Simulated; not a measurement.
# LuRu2Si2 (ThCr2Si2 type): from the first guess to the electronic structure, part 2 of 3

Task: find the zero-pressure cell of LuRu2Si2 (ThCr2Si2 type) and describe its electrons.

DFT r²SCAN, scalar-relativistic, plane waves, PAW (the target; the first runs use scalar-relativistic PBE). Earlier steps stand in the parts before.

## (3) First run at r²SCAN

input.yaml

```yaml
crystal:
  lattice:
    - [-2.0778924485, 2.0778924485, 4.7399326474]
    - [2.0778924485, -2.0778924485, 4.7399326474]
    - [2.0778924485, 2.0778924485, -4.7399326474]
  atoms:
    - { symbol: Lu, position: [0.0, 0.0, 0.0] }
    - { symbol: Ru, position: [0.75, 0.25, 0.5] }
    - { symbol: Ru, position: [0.25, 0.75, 0.5] }
    - { symbol: Si, position: [0.370216107, 0.370216107, 0.0] }
    - { symbol: Si, position: [0.629783893, 0.629783893, 0.0] }
basis:
  ecutwfc: 500
  ecutrho_ratio: 4
kpoints:
  mp_grid: { grid: [10, 10, 10] }
hamiltonian:
  xc: r2scan
scf:
  occupations: { method: gaussian, width: 0.05 }
output:
  forces: true
  stress: true
  eigenvalues: true
relax:
  f_tol: 0.02
  max_steps: 40
  cell: { stress_tol: 0.2, fix: [volume] }
```

Run with:

```sh
> dft run input.yaml --threads 4 --pin off --max-ram 8192MiB --backend cpu --events-out ev --progress --plain --runs-dir out
```

Standard output:

```text
Warning: RAYON_NUM_THREADS=4 ignored (pool sized by the plan → 4); use --threads N
Engine: dft, aarch64-unknown-linux-gnu
Pseudopotentials: kind: paw
Pseudopotential: Lu, paw, valence charge 25, recommended cutoff 500 eV (meta_gga), Lu.paw
Pseudopotential: Ru, paw, valence charge 16, recommended cutoff 500 eV (meta_gga), Ru.paw
Pseudopotential: Si, paw, valence charge 4, recommended cutoff 500 eV (meta_gga), Si.paw
Functional definition: r2SCAN
  parameter k0 = 0.174
  parameter k1 = 0.065
  parameter a1 = 4.9479
  exchange = r2scan_x(k0 = k0, k1 = k1, a1 = a1)
  correlation = r2scan_c
Crystal: 5 atoms, lattice volume = 81.861 Å³
Basis set: ecut = 500 eV, 2065 PW (Γ), exchange–correlation on 180×180×180 points (64 copies of the dense FFT grid, shifted against one another)
Bands: 39, of which v1, the nominal top of the filled ones, is band 33 counted from 1 (32 counted from 0)
Symmetry: 16 space group operations
Space group: I4/mmm (ITA 139), of the structure as read, at distance tolerance 4.3e-5 Å
k-points: 102 of 1000
Non-local potential: Lu, projectors of the file, l = 0: 3, l = 1: 2, l = 2: 2, l = 3: 3
Non-local potential: Ru, projectors of the file, l = 0: 3, l = 1: 2, l = 2: 2, l = 3: 1
Non-local potential: Si, projectors of the file, l = 0: 2, l = 1: 2, l = 2: 2
PAW form: soft (Blöchl's): semilocal exchange-correlation on the pseudo side does not see the compensation charge
PAW frozen core: Lu, regenerated for the run's functional (the file was generated under x = pbe(κ = 0.804, μ = 0.2195149727645171), c = pbe(β = 0.06672455060314922))
PAW frozen core: Ru, regenerated for the run's functional (the file was generated under x = pbe(κ = 0.804, μ = 0.2195149727645171), c = pbe(β = 0.06672455060314922))
PAW frozen core: Si, regenerated for the run's functional (the file was generated under x = pbe(κ = 0.804, μ = 0.2195149727645171), c = pbe(β = 0.06672455060314922))
PAW one-centre angular grid: Lu, 974 points (default); XC on 160 Gauss nodes
PAW one-centre angular grid: Ru, 590 points (default); XC on 160 Gauss nodes
PAW one-centre angular grid: Si, 302 points (default); XC on 160 Gauss nodes
Initial density: superposition of atomic densities (neutral atoms: chi_scale 0, normalization atom), corrected by the library's trained network
Initial wavefunctions: pseudopotential atomic-orbital guess
Functional: x = r2scan, c = r2scan; τ floored in thin density (d = 2e-4 eV/Å³)
SCF iter   1: F=—  HF=-27807.877915 eV  |F-HF|=—  |Δ(HF+E_count)|=         —  Δρ=9.33e-3  dr2=8.16e-2  dr2_τ=5.82e-2  ethr=1.77e-3  ⟨swp⟩=6.5  Hψ=16920  notcnv=0
preconditioner: auto → Kerker (q_TF=auto, 2.625 Å⁻¹)  [metal: Δε(μ)=0.009 eV  Ē_g=10.292 eV  σ=0.050 eV  W_gap=0.10  n_scr=30 (ndim 8)  ℏωp=28.1 eV  f_vac=0.000  D(μ)=2.16/eV (n_scr^D=14)]
SCF iter   2: F=—  HF=-27807.890805 eV  |F-HF|=—  |Δ(HF+E_count)|=   1.29e-2  Δρ=5.95e-3  dr2=3.58e-2  dr2_τ=3.12e-3  ethr=1.26e-4  ⟨swp⟩=3.9  Hψ=10990  notcnv=0  defer=191
SCF iter   3: F=—  HF=-27807.884415 eV  |F-HF|=—  |Δ(HF+E_count)|=   6.39e-3  Δρ=3.98e-3  dr2=1.69e-2  dr2_τ=4.61e-4  ethr=5.51e-5  ⟨swp⟩=2.6  Hψ=7004  notcnv=0  defer=191
SCF iter   4: F=—  HF=-27807.883278 eV  |F-HF|=—  |Δ(HF+E_count)|=   1.14e-3  Δρ=1.50e-3  dr2=5.55e-3  dr2_τ=2.21e-4  ethr=2.60e-5  ⟨swp⟩=2.5  Hψ=7800  notcnv=0  defer=191
SCF iter   5: F=—  HF=-27807.882854 eV  |F-HF|=—  |Δ(HF+E_count)|=   4.24e-4  Δρ=5.08e-4  dr2=3.24e-4  dr2_τ=1.23e-5  ethr=8.54e-6  ⟨swp⟩=2.0  Hψ=4754  notcnv=0  defer=191
SCF iter   6: F=—  HF=-27807.882937 eV  |F-HF|=—  |Δ(HF+E_count)|=   8.22e-5  Δρ=2.26e-4  dr2=9.33e-5  dr2_τ=2.11e-6  ethr=4.99e-7  ⟨swp⟩=2.3  Hψ=6889  notcnv=0  defer=191
SCF iter   7: F=—  HF=-27807.883067 eV  |F-HF|=—  |Δ(HF+E_count)|=   1.31e-4  Δρ=6.20e-5  dr2=4.85e-6  dr2_τ=4.98e-7  ethr=1.44e-7  ⟨swp⟩=2.0  Hψ=6374  notcnv=0  defer=191
SCF iter   8: F=—  HF=-27807.883070 eV  |F-HF|=—  |Δ(HF+E_count)|=   2.22e-6  Δρ=2.86e-5  dr2=1.25e-6  dr2_τ=5.10e-8  ethr=7.46e-9  ⟨swp⟩=2.2  Hψ=7071  notcnv=0  defer=191
SCF iter   9: F=-27807.883070 eV  HF=-27807.883070 eV  |F-HF|=4.06e-8  |Δ(HF+E_count)|=   3.60e-7  Δρ=8.43e-6  dr2=8.41e-8  dr2_τ=7.34e-9  ethr=1.54e-10  ⟨swp⟩=11.3  Hψ=26766  notcnv=0
SCF 1 converged in 9 iterations: F = -27807.883070 eV  dr2 = 8.41e-8
relax step   1: F+E_penalty+E_count = -27807.88306995 eV  Δ(F+E_penalty+E_count) = +0.000e0 eV  max|allowed force component| = 2.770e-1 eV/Å  Δτ_max = 0.0000 Å  P = -3.038 GPa  Ω = 81.861 Å³  fix = [volume]  reactions: volume -3.038 GPa  (9 SCF iters, dr2 threshold 1.00e-7 eV, accepted)
Basis set: ecut = 500 eV, 2057 PW (Γ), exchange–correlation on 180×180×180 points (64 copies of the dense FFT grid, shifted against one another)
Initial density: handed on by an earlier stage of this run
Initial wavefunctions: those handed on with the density
iter 1 solved again at ethr=3.10e-6 eV; its pass at ethr=3.10e-3 eV (dr2=2.01e-3 eV) is discarded
SCF iter   1: F=—  HF=-27807.886155 eV  |F-HF|=—  |Δ(HF+E_count)|=         —  Δρ=1.16e-3  dr2=2.03e-3  dr2_τ=1.10e-3  ethr=3.10e-6  ⟨swp⟩=2.2  Hψ=19691  notcnv=0
preconditioner: auto → Kerker (q_TF=auto, 2.625 Å⁻¹)  [metal: Δε(μ)=0.024 eV  Ē_g=10.157 eV  σ=0.050 eV  W_gap=0.27  n_scr=30 (ndim 8)  ℏωp=28.1 eV  f_vac=0.000  D(μ)=2.09/eV (n_scr^D=14)]
SCF iter   2: F=—  HF=-27807.886730 eV  |F-HF|=—  |Δ(HF+E_count)|=   5.75e-4  Δρ=5.08e-4  dr2=2.50e-4  dr2_τ=3.80e-5  ethr=3.10e-6  ⟨swp⟩=2.1  Hψ=5735  notcnv=0
SCF iter   3: F=—  HF=-27807.886815 eV  |F-HF|=—  |Δ(HF+E_count)|=   8.48e-5  Δρ=2.36e-4  dr2=8.65e-5  dr2_τ=2.34e-6  ethr=3.84e-7  ⟨swp⟩=2.7  Hψ=7046  notcnv=0
SCF iter   4: F=—  HF=-27807.886809 eV  |F-HF|=—  |Δ(HF+E_count)|=   5.98e-6  Δρ=1.05e-4  dr2=7.90e-6  dr2_τ=8.50e-7  ethr=1.33e-7  ⟨swp⟩=2.0  Hψ=6311  notcnv=0
SCF iter   5: F=—  HF=-27807.886800 eV  |F-HF|=—  |Δ(HF+E_count)|=   8.78e-6  Δρ=5.48e-5  dr2=1.97e-6  dr2_τ=7.05e-8  ethr=1.22e-8  ⟨swp⟩=3.0  Hψ=7611  notcnv=0
SCF iter   6: F=-27807.886800 eV  HF=-27807.886800 eV  |F-HF|=7.12e-8  |Δ(HF+E_count)|=   4.23e-8  Δρ=1.34e-5  dr2=2.42e-7  dr2_τ=1.47e-8  ethr=7.69e-10  ⟨swp⟩=8.7  Hψ=22569  notcnv=0
SCF 2 converged in 6 iterations: F = -27807.886800 eV  dr2 = 2.42e-7
relax step   2: F+E_penalty+E_count = -27807.88680007 eV  Δ(F+E_penalty+E_count) = -3.730e-3 eV  max|allowed force component| = 7.743e-2 eV/Å  Δτ_max = 0.0122 Å  P = -2.746 GPa  Ω = 81.861 Å³  energy of the carried Pulay correction = +1.897e-17 eV  fix = [volume]  reactions: volume -2.746 GPa  (6 SCF iters, dr2 threshold 5.00e-7 eV, accepted)
iter 1 solved again at ethr=3.80e-7 eV; its pass at ethr=3.10e-3 eV (dr2=2.47e-4 eV) is discarded
SCF iter   1: F=—  HF=-27807.886791 eV  |F-HF|=—  |Δ(HF+E_count)|=         —  Δρ=4.15e-4  dr2=2.45e-4  dr2_τ=6.51e-4  ethr=3.80e-7  ⟨swp⟩=3.0  Hψ=21777  notcnv=0
preconditioner: auto → Kerker (q_TF=auto, 2.625 Å⁻¹)  [metal: Δε(μ)=0.006 eV  Ē_g=10.165 eV  σ=0.050 eV  W_gap=0.06  n_scr=30 (ndim 8)  ℏωp=28.1 eV  f_vac=0.000  D(μ)=2.03/eV (n_scr^D=10)]
SCF iter   2: F=—  HF=-27807.887355 eV  |F-HF|=—  |Δ(HF+E_count)|=   5.64e-4  Δρ=2.39e-4  dr2=6.20e-5  dr2_τ=2.84e-6  ethr=3.77e-7  ⟨swp⟩=2.0  Hψ=6870  notcnv=0
SCF iter   3: F=—  HF=-27807.887343 eV  |F-HF|=—  |Δ(HF+E_count)|=   1.15e-5  Δρ=9.58e-5  dr2=1.67e-5  dr2_τ=1.34e-6  ethr=9.54e-8  ⟨swp⟩=2.1  Hψ=6139  notcnv=0
SCF iter   4: F=—  HF=-27807.887340 eV  |F-HF|=—  |Δ(HF+E_count)|=   2.85e-6  Δρ=3.08e-5  dr2=5.26e-7  dr2_τ=4.90e-8  ethr=2.57e-8  ⟨swp⟩=2.0  Hψ=6411  notcnv=0
SCF iter   5: F=-27807.887340 eV  HF=-27807.887340 eV  |F-HF|=3.96e-7  |Δ(HF+E_count)|=   1.30e-7  Δρ=1.95e-5  dr2=2.93e-7  dr2_τ=2.07e-8  ethr=5.76e-10  ⟨swp⟩=8.4  Hψ=21633  notcnv=0
SCF 3 converged in 5 iterations: F = -27807.887340 eV  dr2 = 2.93e-7
relax step   3: F+E_penalty+E_count = -27807.88733984 eV  Δ(F+E_penalty+E_count) = -5.398e-4 eV  max|allowed force component| = 6.594e-3 eV/Å  Δτ_max = 0.0037 Å  P = -2.546 GPa  Ω = 81.861 Å³  energy of the carried Pulay correction = +3.036e-16 eV  fix = [volume]  reactions: volume -2.546 GPa  (5 SCF iters, dr2 threshold 3.75e-7 eV, accepted)
Initial wavefunctions: pseudopotential atomic-orbital guess (no wavefunctions were taken with the density)
iter 1 solved again at ethr=2.31e-7 eV; its pass at ethr=3.10e-3 eV (dr2=1.50e-4 eV) is discarded
SCF iter   1: F=—  HF=-27807.887193 eV  |F-HF|=—  |Δ(HF+E_count)|=         —  Δρ=6.89e-5  dr2=3.21e-7  dr2_τ=2.76e-8  ethr=2.31e-7  ⟨swp⟩=4.0  Hψ=30101  notcnv=0
preconditioner: auto → Kerker (q_TF=auto, 2.625 Å⁻¹)  [metal: Δε(μ)=0.029 eV  Ē_g=10.163 eV  σ=0.050 eV  W_gap=0.30  n_scr=30 (ndim 8)  ℏωp=28.1 eV  f_vac=0.000  D(μ)=2.03/eV (n_scr^D=10)]
SCF iter   2: F=—  HF=-27807.887330 eV  |F-HF|=—  |Δ(HF+E_count)|=   1.37e-4  Δρ=3.54e-5  dr2=1.25e-7  dr2_τ=2.56e-7  ethr=4.94e-10  ⟨swp⟩=3.1  Hψ=9727  notcnv=0
SCF iter   3: F=—  HF=-27807.887335 eV  |F-HF|=—  |Δ(HF+E_count)|=   5.20e-6  Δρ=2.40e-5  dr2=7.98e-8  dr2_τ=1.14e-7  ethr=1.92e-10  ⟨swp⟩=2.0  Hψ=6197  notcnv=0
SCF iter   4: F=—  HF=-27807.887339 eV  |F-HF|=—  |Δ(HF+E_count)|=   4.28e-6  Δρ=5.51e-6  dr2=1.49e-8  dr2_τ=4.84e-9  ethr=1.23e-10  ⟨swp⟩=2.0  Hψ=6356  notcnv=0
SCF iter   5: F=—  HF=-27807.887340 eV  |F-HF|=—  |Δ(HF+E_count)|=   1.80e-7  Δρ=1.88e-6  dr2=6.48e-9  dr2_τ=5.79e-10  ethr=2.29e-11  ⟨swp⟩=2.0  Hψ=6130  notcnv=0
SCF iter   6: F=-27807.887340 eV  HF=-27807.887340 eV  |F-HF|=1.46e-11  |Δ(HF+E_count)|=  5.38e-10  Δρ=5.78e-7  dr2=4.81e-10  dr2_τ=2.28e-11  ethr=1.23e-12  ⟨swp⟩=4.7  Hψ=19553  notcnv=0
SCF 4 converged in 6 iterations: F = -27807.887340 eV  dr2 = 4.81e-10
relax step   4: F+E_penalty+E_count = -27807.88733955 eV  Δ(F+E_penalty+E_count) = +2.861e-7 eV  max|allowed force component| = 6.663e-3 eV/Å  Δτ_max = 0.0000 Å  P = -2.546 GPa  Ω = 81.861 Å³  fix = [volume]  reactions: volume -2.546 GPa  stress off target by 9.27e-2 GPa on what of the cell is left free  SCF on the basis re-selected at this cell (its energy is not comparable with the rows above)  (6 SCF iters)
basis re-selected at this cell: Δ(F+E_penalty+E_count) = +2.861e-7 eV, ΔP = -0.000 GPa vs the last step (what re-selecting the basis moved, of the pressure what is left beyond the Pulay correction that the steps carried, after the strain that the cell walked since its last selection, with what the two solves' SCF thresholds leave and, on support functions, any second-order correction that the steps lacked; it is no measure of the basis error at this ecutwfc). This SCF's stress stands 9.27e-2 GPa from its target on what of the cell is left free (relax.cell.stress_tol is 2.00e-1 GPa) and its largest allowed force component is 6.66e-3 eV/Å (relax.f_tol is 2.00e-2 eV/Å): within both
SCF converged after 6 iterations
Free energy (F): -27807.887340 eV
Harris-Foulkes:  -27807.887340 eV  (|F-HF|=1.46e-11)
Internal energy: -27807.884805 eV  (E = F + TS)
E sigma→0 (E₀):  -27807.886072 eV
Entropy (-TS):   -0.002534 eV (-0.507 meV/atom)
Fermi energy:    15.910669 eV
--- Per-component energies (eV) ---
  E_band       = -235.465168
  E_kinetic    = 1538.704640
  E_local      = -10454.056670  (includes V_loc(G=0)·N_el)
  E_nonlocal   = 1305.730064
  E_hartree    = 4173.970082
  E_xc         = -690.449792
  E_vxc        = -932.829779  (∫ρ·V_xc dr)
  E_paw        = -15380.946918  (= ΣΔE_a)
  E_vpaw       = -99.385860  (= ΣTr[D̂ρ^β])
  E_aug_tail   = 0.000237  (compensation charges beyond the density's cutoff)
  E_vtau       = 58.432958  (kinetic-family band-sum trace: ∫τ·v_τ [+ j·A + Jᵃ·Aᵃ] dr)
  E_ewald      = -8300.739195
  E_core_change = -0.097254  (= ΣΔE_core)
  E_smearing   = -0.002534  (= −TS)
  E_closure    = -0.000000  (closes the sum)
  Σ components = -27807.887340   (vs F -27807.887340, Δ=0.00e0)
--- Forces (eV/Å), atoms counted from 1 ---
  atom   1  Lu     0.00000000     0.00000000     0.00000000
  atom   2  Ru     0.00000000     0.00000000     0.00000000
  atom   3  Ru     0.00000000    -0.00000000     0.00000000
  atom   4  Si    -0.00000000     0.00000000     0.00666343
  atom   5  Si     0.00000000    -0.00000000    -0.00666343
  max |Σ_I F_I| component: 2.60e-18 eV/Å
--- Stress (GPa, compression-positive) ---
       -2.499350       0.000000       0.000000
        0.000000      -2.499350       0.000000
        0.000000       0.000000      -2.638435
  P = ⅓ Tr σ = -2.5457 GPa (-25.457 kbar)
--- Band table (eV; the first three rows and the last of 102) ---
  k-point 0: bands = ["-58.2926", "-58.2484", "-41.9818", "-27.7279", "-27.7279", "-27.4907", "-27.4888", "-27.4888", "-27.4308", "-12.0321", "-12.0321", "-11.9032", "4.8245", "8.1750", "9.9742", "10.8072", "10.8072", "10.8728", "10.8921", "10.8921", "10.8939", "10.9435", "11.6940", "11.6940", "11.9772", "13.6856", "14.1158", "14.1158", "15.1279", "15.3075", "15.6065", "15.6065", "15.6608", "16.1987", "17.5330", "19.3939", "19.3939", "19.5566", "20.4484"]
  k-point 1: bands = ["-58.2904", "-58.2505", "-41.9817", "-27.7315", "-27.7030", "-27.5156", "-27.4876", "-27.4864", "-27.4336", "-12.0361", "-12.0351", "-11.9029", "5.0032", "8.2594", "10.1376", "10.7891", "10.8202", "10.8738", "10.8899", "10.8940", "10.8958", "10.9431", "11.3874", "11.7824", "12.1818", "13.2162", "13.7679", "14.6397", "14.8937", "15.3173", "15.4298", "15.4424", "15.5167", "16.1166", "17.7174", "18.2282", "19.7648", "20.0069", "20.9548"]
  k-point 2: bands = ["-58.2848", "-58.2559", "-41.9814", "-27.7408", "-27.6374", "-27.5852", "-27.4801", "-27.4796", "-27.4408", "-12.0461", "-12.0429", "-11.9020", "5.4826", "8.4757", "10.2996", "10.8021", "10.8407", "10.8766", "10.8804", "10.8938", "10.9040", "10.9421", "11.1611", "12.0345", "12.5128", "12.7316", "12.7890", "14.7038", "14.9545", "15.1017", "15.1289", "15.1321", "15.2901", "15.9405", "17.6227", "17.9630", "20.0954", "20.5608", "21.3917"]
  k-point 101: bands = ["-58.2925", "-58.2484", "-41.9820", "-27.7281", "-27.7281", "-27.4900", "-27.4888", "-27.4888", "-27.4303", "-12.0304", "-12.0304", "-11.9137", "6.1056", "6.5276", "9.9163", "10.8319", "10.8319", "10.8621", "10.8794", "10.8925", "10.9130", "10.9130", "11.7427", "11.7427", "12.1091", "13.1802", "13.4761", "13.4761", "13.4882", "15.7263", "16.2300", "16.2300", "17.2301", "17.5325", "18.8160", "18.9327", "19.8222", "20.5053", "20.5053"]
--- Relaxed structure (3 steps of the walk, 3 accepted, 1 SCFs on fresh bases) ---
  F+E_penalty+E_count = -27807.88733955 eV   max|allowed force component| = 6.663e-3 eV/Å   (the final SCF, on the basis selected at the relaxed cell)
  cell:  # Å, volume = 81.8612 Å³
    - [-2.0784933518088606, 2.0784933518088606, 4.737192364888679]
    - [2.0784933518088606, -2.0784933518088606, 4.737192364888679]
    - [2.0784933518088606, 2.0784933518088606, -4.737192364888679]
  atoms:
    - { symbol: Lu, position: [6.404660801719685e-20, 6.404660801719671e-20, 1.3280266264186948e-34] }
    - { symbol: Ru, position: [0.75, 0.25, 0.5] }
    - { symbol: Ru, position: [0.25, 0.75, 0.5] }
    - { symbol: Si, position: [0.3685326968295254, 0.3685326968295254, -2.319476485275409e-34] }
    - { symbol: Si, position: [0.6314673031704747, 0.6314673031704747, -2.7372523218066328e-34] }
```

Wall time 48 s (4 threads of Arm Neoverse V1, shared host); peak memory 1.1 GiB.

How the relaxation went:

```
step  energy from step 1 (meV/atom)  largest force component (eV/Å)  pressure (GPa)  volume (Å³/atom)
   1                            0.0                           0.277           -3.04            16.372
   2                           -0.7                           0.077           -2.75            16.372
   3                           -0.9                           0.007           -2.55            16.372
   4                           -0.9                           0.007           -2.55            16.372
```

Step 1 is the start. Step 4 repeats the geometry before it on a plane-wave basis chosen anew for the final cell, which leaves the energy as it was.

Result: volume 16.372 Å³/atom, pressure -2.55 GPa, a metal on this mesh.

## (4) Next volume: 16.094 Å³/atom, shape and atoms relaxed

input.yaml

```yaml
crystal:
  lattice:
    - [-2.0666678773, 2.0666678773, 4.7102403674]
    - [2.0666678773, -2.0666678773, 4.7102403674]
    - [2.0666678773, 2.0666678773, -4.7102403674]
  atoms:
    - { symbol: Lu, position: [0.0, 0.0, 0.0] }
    - { symbol: Ru, position: [0.75, 0.25, 0.5] }
    - { symbol: Ru, position: [0.25, 0.75, 0.5] }
    - { symbol: Si, position: [0.3685326968, 0.3685326968, 0.0] }
    - { symbol: Si, position: [0.6314673032, 0.6314673032, 0.0] }
basis:
  ecutwfc: 500
  ecutrho_ratio: 4
kpoints:
  mp_grid: { grid: [10, 10, 10] }
hamiltonian:
  xc: r2scan
scf:
  occupations: { method: gaussian, width: 0.05 }
output:
  forces: true
  stress: true
  eigenvalues: true
relax:
  f_tol: 0.01
  max_steps: 40
  cell: { stress_tol: 0.1, fix: [volume] }
```

Run with:

```sh
> dft run input.yaml --threads 4 --pin off --max-ram 8192MiB --backend cpu --events-out ev --progress --plain --runs-dir out
```

Standard output, cut to the lines that bear on the results:

```text
Warning: RAYON_NUM_THREADS=4 ignored (pool sized by the plan → 4); use --threads N
[...]
[... 5 set-up lines as earlier in the session ...]
[...]
Crystal: 5 atoms, lattice volume = 80.472 Å³
[...]
    - [2.0683329226793887, 2.0683329226793887, -4.702659762662502]
  atoms:
    - { symbol: Lu, position: [-1.8414383775220742e-20, -1.841438377522073e-20, 1.1794372538705038e-35] }
    - { symbol: Ru, position: [0.7499999999999999, 0.25, 0.49999999999999994] }
    - { symbol: Ru, position: [0.25, 0.7499999999999999, 0.49999999999999994] }
    - { symbol: Si, position: [0.36936954785198967, 0.36936954785198967, 1.0737987792382568e-35] }
    - { symbol: Si, position: [0.6306304521480102, 0.6306304521480102, 2.8174202277762284e-35] }
```

It took 49 s on 4 threads of Arm Neoverse V1, shared host; peak memory 1.1 GiB.

Relaxation path:

```
step  energy from step 1 (meV/atom)  largest force component (eV/Å)  pressure (GPa)  volume (Å³/atom)
   1                            0.0                           0.156            0.55            16.094
   2                           -0.3                           0.055            0.32            16.094
   3                           -0.3                           0.006            0.22            16.094
   4                           -0.3                           0.006            0.22            16.094
```

Step 1 is the start. Step 4 repeats the geometry before it on a plane-wave basis chosen anew for the final cell, which leaves the energy as it was. The run keeps the 16 symmetry operations that it found, so it can't reach a distortion that breaks them.

In short: volume 16.094 Å³/atom, pressure 0.22 GPa, no gap.

## (5) Stepping to 16.115 Å³/atom, shape and atoms relaxed

input.yaml

```yaml
crystal:
  lattice:
    - [-2.0692323372, 2.0692323372, 4.7047047142]
    - [2.0692323372, -2.0692323372, 4.7047047142]
    - [2.0692323372, 2.0692323372, -4.7047047142]
  atoms:
    - { symbol: Lu, position: [0.0, 0.0, 0.0] }
    - { symbol: Ru, position: [0.75, 0.25, 0.5] }
    - { symbol: Ru, position: [0.25, 0.75, 0.5] }
    - { symbol: Si, position: [0.3693695479, 0.3693695479, 0.0] }
    - { symbol: Si, position: [0.6306304521, 0.6306304521, 0.0] }
basis:
  ecutwfc: 500
  ecutrho_ratio: 4
kpoints:
  mp_grid: { grid: [10, 10, 10] }
hamiltonian:
  xc: r2scan
scf:
  occupations: { method: gaussian, width: 0.05 }
output:
  forces: true
  stress: true
  eigenvalues: true
relax:
  f_tol: 0.01
  max_steps: 40
  cell: { stress_tol: 0.1, fix: [volume] }
```

Run with:

```sh
> dft run input.yaml --threads 4 --pin off --max-ram 8192MiB --backend cpu --events-out ev --progress --plain --runs-dir out
```

Standard output, cut to the lines that bear on the results:

```text
Warning: RAYON_NUM_THREADS=4 ignored (pool sized by the plan → 4); use --threads N
[...]
[... 5 set-up lines as earlier in the session ...]
[...]
Crystal: 5 atoms, lattice volume = 80.577 Å³
[...]
    - [2.0695117042940674, -2.0695117042940674, 4.703434606889959]
    - [2.0695117042940674, 2.0695117042940674, -4.703434606889959]
  atoms:
    - { symbol: Lu, position: [9.218025260655407e-21, 9.218025260655413e-21, 4.290157841541543e-36] }
    - { symbol: Ru, position: [0.75, 0.25, 0.5] }
    - { symbol: Ru, position: [0.25, 0.75, 0.5] }
    - { symbol: Si, position: [0.36928638891718607, 0.36928638891718607, -1.527005333430041e-36] }
    - { symbol: Si, position: [0.630713611082814, 0.630713611082814, 2.1087216509271993e-36] }
```

It took 37 s on 4 threads of Arm Neoverse V1, shared host; peak memory 1.1 GiB.

How the relaxation went:

```
step  energy from step 1 (meV/atom)  largest force component (eV/Å)  pressure (GPa)  volume (Å³/atom)
   1                            0.0                           0.017           -0.02            16.115
   2                            0.0                           0.004           -0.01            16.115
   3                            0.0                           0.004           -0.01            16.115
```

Step 1 is the start. Step 3 repeats the geometry before it on a plane-wave basis chosen anew for the final cell, which leaves the energy as it was.

This gives: volume 16.115 Å³/atom, pressure -0.01 GPa, no gap.

## (6) The volume search in one table

```
step   level      mesh       relaxed  volume (Å³/atom)  pressure (GPa)
   2     PBE     8×8×8           all            16.372            0.02
   3  r²SCAN  10×10×10  shape, atoms            16.372           -2.55
   4  r²SCAN  10×10×10  shape, atoms            16.094            0.22
   5  r²SCAN  10×10×10  shape, atoms            16.115           -0.01
```

The cell before and after:

| cell as typed | before | after | change |
| --- | --- | --- | --- |
| a (Å) | 5.888 | 5.540 | -5.9 % |
| b (Å) | 5.888 | 5.540 | -5.9 % |
| c (Å) | 5.888 | 5.540 | -5.9 % |
| α (°) | 140.73 | 136.13 | -4.61° |
| β (°) | 140.73 | 136.13 | -4.61° |
| γ (°) | 56.74 | 63.78 | +7.04° |
| volume (Å³/atom) | 16.221 | 16.115 | -0.6 % |
| shortest distance (Å) | 2.359 | 2.354 | -0.2 % |
| space group | I4/mmm | I4/mmm | same |

[end of part 2 of 3]
